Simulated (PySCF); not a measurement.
# C₅H₉B: a tour of settings, part 2 of 2

PySCF 2.14.0. Atoms count from 0.

## 5. Indirect couplings: BLYP/3-21G

What the job is given:

```
{"job": {"kind": "j", "xc": "BLYP", "basis": "3-21G", "scf": {"aux": "cc-pvdz-ri", "max_cycle": 83}}, "charge": 0, "multiplicity": 1}
B      1.992187     0.213739     0.395987
C      0.491055     0.013834     0.796541
C     -0.314919    -1.229369     0.325354
C     -1.358145    -0.300882    -0.278668
C     -0.706421     0.605784    -1.276828
C     -0.594979     0.909033     0.184484
H      2.415147     1.293296     0.244414
H      2.699177    -0.710738     0.276698
H      0.447709     0.081463     1.890546
H      0.192035    -1.880505    -0.386771
H     -0.698946    -1.834139     1.144330
H     -2.419458    -0.492526    -0.280340
H      0.166773     0.269075    -1.817402
H     -1.366583     1.237417    -1.853601
H     -0.949047     1.832507     0.613344
```

Method: BLYP/3-21G indirect spin-spin coupling, non-relativistic, gas phase.

Output:

```text
final grid: 115600 points
cycle   1  E = -219.2899736128  dE =  5.057e-01  |g| = 4.489e-01  |ddm| = 3.785e+00
cycle   2  E = -219.2377120099  dE =  5.226e-02  |g| = 6.353e-01  |ddm| = 1.554e+00
cycle   3  E = -219.3481672348  dE = -1.105e-01  |g| = 5.062e-02  |ddm| = 1.038e+00
cycle   4  E = -219.3489141878  dE = -7.470e-04  |g| = 1.973e-02  |ddm| = 1.204e-01
cycle   5  E = -219.3490192531  dE = -1.051e-04  |g| = 5.563e-03  |ddm| = 2.791e-02
cycle   6  E = -219.3490269871  dE = -7.734e-06  |g| = 1.443e-03  |ddm| = 8.549e-03
cycle   7  E = -219.3490276144  dE = -6.274e-07  |g| = 2.452e-04  |ddm| = 2.393e-03
cycle   8  E = -219.3490276314  dE = -1.696e-08  |g| = 9.255e-05  |ddm| = 5.217e-04
cycle   9  E = -219.3490276335  dE = -2.136e-09  |g| = 1.944e-05  |ddm| = 1.395e-04
cycle  10  E = -219.3490276336  dE = -1.156e-10  |g| = 5.160e-06  |ddm| = 3.877e-05
converged SCF energy = -219.3490276336

Indirect spin-spin couplings (Hz)
  i      j    bonds     total        FC       PSO       DSO        SD
  0 B    1 C    1     36.387    37.984    -1.894     0.207     0.090
  0 B    2 C    2     -1.059    -0.834    -0.142    -0.016    -0.067
  0 B    3 C    3      3.112     3.070     0.165    -0.083    -0.039
  0 B    4 C    3      1.425     1.345     0.109     0.004    -0.034
  0 B    5 C    2     -1.379    -1.100    -0.216    -0.001    -0.062
  0 B    6 H    1     88.029    89.039    -1.961     0.543     0.408
  0 B    7 H    1     87.812    88.834    -1.961     0.540     0.399
  0 B    8 H    2      1.028     0.939     0.002    -0.162     0.250
  0 B    9 H    3      1.999     2.108    -0.160     0.062    -0.012
  0 B   10 H    3      0.832     1.128     0.090    -0.403     0.017
  0 B   11 H    4      0.846     1.107     0.255    -0.525     0.009
  0 B   12 H    4      0.176    -0.127    -0.069     0.337     0.036
  0 B   13 H    4     -0.190    -0.014     0.180    -0.357    -0.000
  0 B   14 H    3     -0.226     0.122    -0.026    -0.312    -0.010
  1 C    2 C    1     25.732    24.633     0.859     0.240         -
  1 C    3 C    2     -2.431    -2.418    -0.067     0.054         -
  1 C    4 C    2     -0.225    -0.195    -0.042     0.012         -
  1 C    5 C    1     31.617    30.830     0.524     0.263         -
  1 C    6 H    2      1.191     1.653    -0.414    -0.048         -
  1 C    7 H    2      0.993     1.452    -0.406    -0.052         -
  1 C    8 H    1     96.595    94.300     1.163     1.132         -
  1 C    9 H    2     -1.718    -1.856     0.257    -0.120         -
  1 C   10 H    2     -2.948    -3.046     0.209    -0.112         -
  1 C   11 H    3      3.295     3.642     0.146    -0.493         -
  1 C   12 H    3      4.504     4.388    -0.017     0.133         -
  1 C   13 H    3      3.948     4.223     0.203    -0.478         -
  1 C   14 H    2     -0.239    -0.215     0.229    -0.253         -
  2 C    3 C    1     33.682    33.164     0.273     0.245         -
  2 C    4 C    2     -0.933    -0.865    -0.068     0.000         -
  2 C    5 C    2     -1.876    -1.770    -0.151     0.046         -
  2 C    6 H    3      5.287     5.481     0.086    -0.280         -
  2 C    7 H    3      3.966     3.970    -0.045     0.042         -
  2 C    8 H    2     -3.890    -4.094     0.261    -0.057         -
  2 C    9 H    1    106.120   104.388     0.751     0.981         -
  2 C   10 H    1    107.098   105.350     0.795     0.954         -
  2 C   11 H    2     -0.006     0.083     0.209    -0.298         -
  2 C   12 H    3      4.681     4.634    -0.047     0.093         -
  2 C   13 H    3      3.325     3.628     0.197    -0.500         -
  2 C   14 H    3      3.654     4.016     0.150    -0.512         -
  3 C    4 C    1     14.088    14.340    -0.486     0.234         -
  3 C    5 C    1      8.517     8.419    -0.155     0.253         -
  3 C    6 H    4     -0.382    -0.259     0.149    -0.272         -
  3 C    8 H    3      0.470     0.722     0.023    -0.275         -
  3 C    9 H    2     -2.867    -2.979     0.231    -0.120         -
  3 C   10 H    2     -3.592    -3.694     0.195    -0.094         -
  3 C   11 H    1    123.658   121.863     0.673     1.122         -
  3 C   12 H    2     -2.148    -2.103     0.206    -0.250         -
  3 C   13 H    2     -0.861    -0.769     0.119    -0.211         -
  3 C   14 H    2     -2.632    -2.490     0.242    -0.384         -
  4 C    5 C    1     14.341    14.564    -0.459     0.236         -
  4 C    7 H    4     -0.169    -0.123     0.076    -0.121         -
  4 C    8 H    3      6.039     6.347     0.198    -0.505         -
  4 C    9 H    3      3.329     3.327     0.006    -0.003         -
  4 C   10 H    3      4.559     4.875     0.200    -0.516         -
  4 C   11 H    2     -1.015    -0.850     0.164    -0.330         -
  4 C   12 H    1    120.202   118.299     0.883     1.019         -
  4 C   13 H    1    116.860   114.992     0.934     0.934         -
  4 C   14 H    2     -1.082    -0.925     0.170    -0.327         -
  5 C    6 H    3      3.561     3.551    -0.072     0.081         -
  5 C    7 H    3      4.600     4.800     0.058    -0.258         -
  5 C    8 H    2     -5.355    -5.617     0.255     0.007         -
  5 C    9 H    3      3.870     4.167     0.100    -0.398         -
  5 C   10 H    3      0.861     1.154     0.037    -0.330         -
  5 C   11 H    2     -2.798    -2.650     0.234    -0.382         -
  5 C   12 H    2     -2.150    -2.038     0.127    -0.239         -
  5 C   13 H    2     -1.083    -0.983     0.111    -0.211         -
  5 C   14 H    1    123.396   121.701     0.562     1.133         -
  6 H    7 H    2      0.379     2.078     0.252    -1.950         -
  6 H    8 H    3     -1.602    -1.075     0.305    -0.832         -
  6 H    9 H    4     -0.740    -0.126     0.288    -0.902         -
  6 H   10 H    4     -0.905    -0.069     0.569    -1.405         -
  6 H   11 H    5     -0.947    -0.212     0.606    -1.341         -
  6 H   12 H    5      0.316     0.087    -0.258     0.487         -
  6 H   13 H    5     -0.356     0.061     0.273    -0.690         -
  6 H   14 H    4     -0.225    -0.073     0.000    -0.152         -
  7 H    8 H    3     -1.795    -1.174     0.341    -0.962         -
  7 H    9 H    4      0.430     0.005    -0.427     0.851         -
  7 H   10 H    4     -0.449    -0.044     0.230    -0.635         -
  7 H   11 H    5     -0.943    -0.246     0.572    -1.270         -
  7 H   12 H    5      0.649     0.481    -0.179     0.347         -
  7 H   13 H    5     -0.449     0.205     0.462    -1.116         -
  7 H   14 H    4     -0.996    -0.131     0.514    -1.379         -
  8 H    9 H    3      2.584     3.846     0.883    -2.145         -
  8 H   10 H    3      8.924     8.692    -0.307     0.538         -
  8 H   11 H    4     -0.795     0.091     0.571    -1.456         -
  8 H   12 H    4     -1.185    -0.156     0.793    -1.822         -
  8 H   13 H    4      0.159     1.241     0.865    -1.947         -
  8 H   14 H    3      3.716     3.839     0.093    -0.215         -
  9 H   10 H    2    -10.502    -9.427     1.012    -2.087         -
  9 H   11 H    3     -0.526     0.553     0.656    -1.735         -
  9 H   12 H    4      0.460    -0.180    -0.634     1.274         -
  9 H   13 H    4     -0.830     0.105     0.601    -1.536         -
 10 H   11 H    3      3.619     3.888     0.128    -0.397         -
 10 H   12 H    4     -1.302    -0.265     0.736    -1.773         -
 10 H   13 H    4     -0.444     0.667     0.852    -1.964         -
 10 H   14 H    4     -1.079    -0.128     0.620    -1.572         -
 11 H   12 H    3     -0.725     0.783     0.958    -2.466         -
 11 H   13 H    3      4.223     4.514     0.127    -0.418         -
 11 H   14 H    3      2.843     3.572     0.450    -1.179         -
 12 H   13 H    2     -7.184    -5.737     1.190    -2.638         -
 12 H   14 H    3     -0.596     0.900     0.948    -2.444         -
 13 H   14 H    3      4.253     4.543     0.133    -0.424         -
```

It took 21 s on 1 thread, shared host.

The run ended normally, but its values are not to be used for the molecule: the fitting basis cc-pvdz-ri is not made for Coulomb and exchange fitting here. Its HOMO lies at -5.80 eV, against -7.27 eV in step 2 (PBE0/def2-SVP), a different level, so the two don't compare directly.

## 6. Side by side: NMR shifts

Isotropic shieldings (ppm) of some atoms, chosen among heavy atoms and hydrogens apart, with basis size and wall time:

```
                      run     C1     C2     C5     C4    H10     H9    B0  functions  time
PBE0/def2-SVP in methanol  156.9  167.7  177.5  181.6  29.29  30.12  23.9        129  28 s
             KT2/pcSseg-1  136.8  150.0  162.5  168.7  28.75  29.61   9.5        147  98 s
```

## 7. Results

This closing draws on all 2 parts.

| quantity | value |
| --- | --- |
| shieldings of C, H (PBE0/def2-SVP, methanol, a mean where the table joins atoms) | C1 156.9, C2 167.7, C5 177.5, C4 181.6, C3 187.7, H6 23.6, H10 29.3, H8 29.6 ppm and more |
| lowest singlet (PBE0/def2-SVPD) | 4.64 eV (267 nm), f = 0.002 |
| brightest single state of those computed | state 8, 7.61 eV, f = 0.030 |
| surface potential, least and greatest | -0.47 V and 1.32 V |
| range of the shielding of C1 | 136.8 to 156.9 ppm |
| property runs in this session | 4, of which 0 failed and 1 gave unsound results |

Single values in the summary come from the first run of each kind that ended normally (PBE0/def2-SVP; PBE0/def2-SVPD), which need not be the best level. At PBE0/def2-SVP: The widest tensor belongs to B0: span 190 ppm, with a paramagnetic part of -172 ppm. The lowest singlet, at 4.64 eV, is HOMO→LUMO 0.95 and is weak; of the 12 states computed, the strongest absorption comes from state 8 at 7.61 eV. States above −ε(HOMO) lie where TDDFT describes them poorly and they hang on the basis; the brightest is among them. By nearest atom (PBE0/def2-SVPD), the HOMO sits on C3, C5 about 24 % each; C1 11 % and the LUMO on B0 48 %; H6, H7 about 15 % each. Across the 2 runs the shielding of C1 moves most, between 136.8 (KT2/pcSseg-1) and 156.9 ppm (PBE0/def2-SVP in methanol).
